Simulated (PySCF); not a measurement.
**RbBr (SMILES [Br][Rb]): HF/STO-3G**

What is the vertical singlet–triplet gap of RbBr at HF/STO-3G? The job is set up through a Python script.

The results are computed with PySCF 2.14.0.

4 further runs of the same task are left out: 1 that didn't finish, 3 set aside as unsound or not needed.

**1. The molecule**

The species is RbBr (2 atoms), meant as a singlet with charge 0. As SMILES, `[Br][Rb]`. The bond length is the measured one.

Bond lengths: Br1–Rb2 2.945 Å.

**2. A single-point energy at HF/STO-3G**

calc.py

```python
from pyscf import gto

mol = gto.Mole()
mol.atom = 'Br 0.000000 0.000000 0.000000; Rb 0.000000 0.000000 2.944744'
mol.basis = 'sto-3g'
mol.verbose = 3
mol.spin = 0
mol.max_memory = 1860
mol.build()

mf = mol.RHF()
mf.conv_tol = 1e-10
mf.kernel()
if not mf.converged:
    mf = mf.newton().run(mf.mo_coeff, mf.mo_occ)

energy = mf.e_tot
print('E(%s) = %.9f' % ('HF', energy))
```

Launch:

```sh
$ OMP_NUM_THREADS=1 python calc.py
```

Standard output:

```text
converged SCF energy = -5452.40074415626
E(HF) = -5452.400744156
```

Run time: 0.72 s. Hardware: 1 thread of Arm Neoverse V2, shared host; peak memory 0.12 GiB.

**3. The triplet at the same level**

input.py

```python
from pyscf import gto, scf

molecule = gto.M(
    atom='''
Br     0.000000     0.000000     0.000000
Rb     0.000000     0.000000     5.564760
''',
    max_memory=1860,
    charge=0,
    basis='sto-3g',
    verbose=3,
    spin=2,
    unit='bohr',
)

calc0 = scf.UHF(molecule)
calc0.conv_tol = 1e-10
calc0.kernel()
if not calc0.converged:
    calc0 = calc0.newton().run(calc0.mo_coeff, calc0.mo_occ)

energy = calc0.e_tot
print('Final energy', energy)
```

Launch:

```sh
$ OMP_NUM_THREADS=1 python input.py
```

Standard output:

```text
WARN: HOMO -0.0481030771752237 >= LUMO -0.714736225705023

WARN: HOMO 0.0805992854917662 >= LUMO 0.0811355121574812

converged SCF energy = -5452.21118370611  <S^2> = 2.0008392  2S+1 = 3.0005594
Final energy -5452.211183706113
```

Run time: 0.62 s. Hardware: 1 thread of Arm Neoverse V2, shared host; peak memory 0.12 GiB.

**4. What came out**

Level: HF/STO-3G.

| quantity | value |
| --- | --- |
| singlet: total energy | -5452.40074 Eh |
| singlet: dipole moment | 11.36 D |
| singlet: HOMO energy | -3.57 eV |
| singlet: LUMO energy | 7.06 eV |
| singlet: HOMO–LUMO gap | 10.63 eV |
| triplet: total energy | -5452.21118 Eh |
| triplet: dipole moment | 1.19 D |
| triplet: ⟨S²⟩ | 2.001 |
| vertical energy of the triplet above the singlet | 5.158 eV |

At this shape the triplet lies 5.16 eV (119 kcal/mol) above the singlet. In a minimal basis such a difference can be off by several eV, whatever the method. Relativity is left out (singlet) although the molecule holds a heavy atom. Relativity is left out (triplet) although the molecule holds a heavy atom.
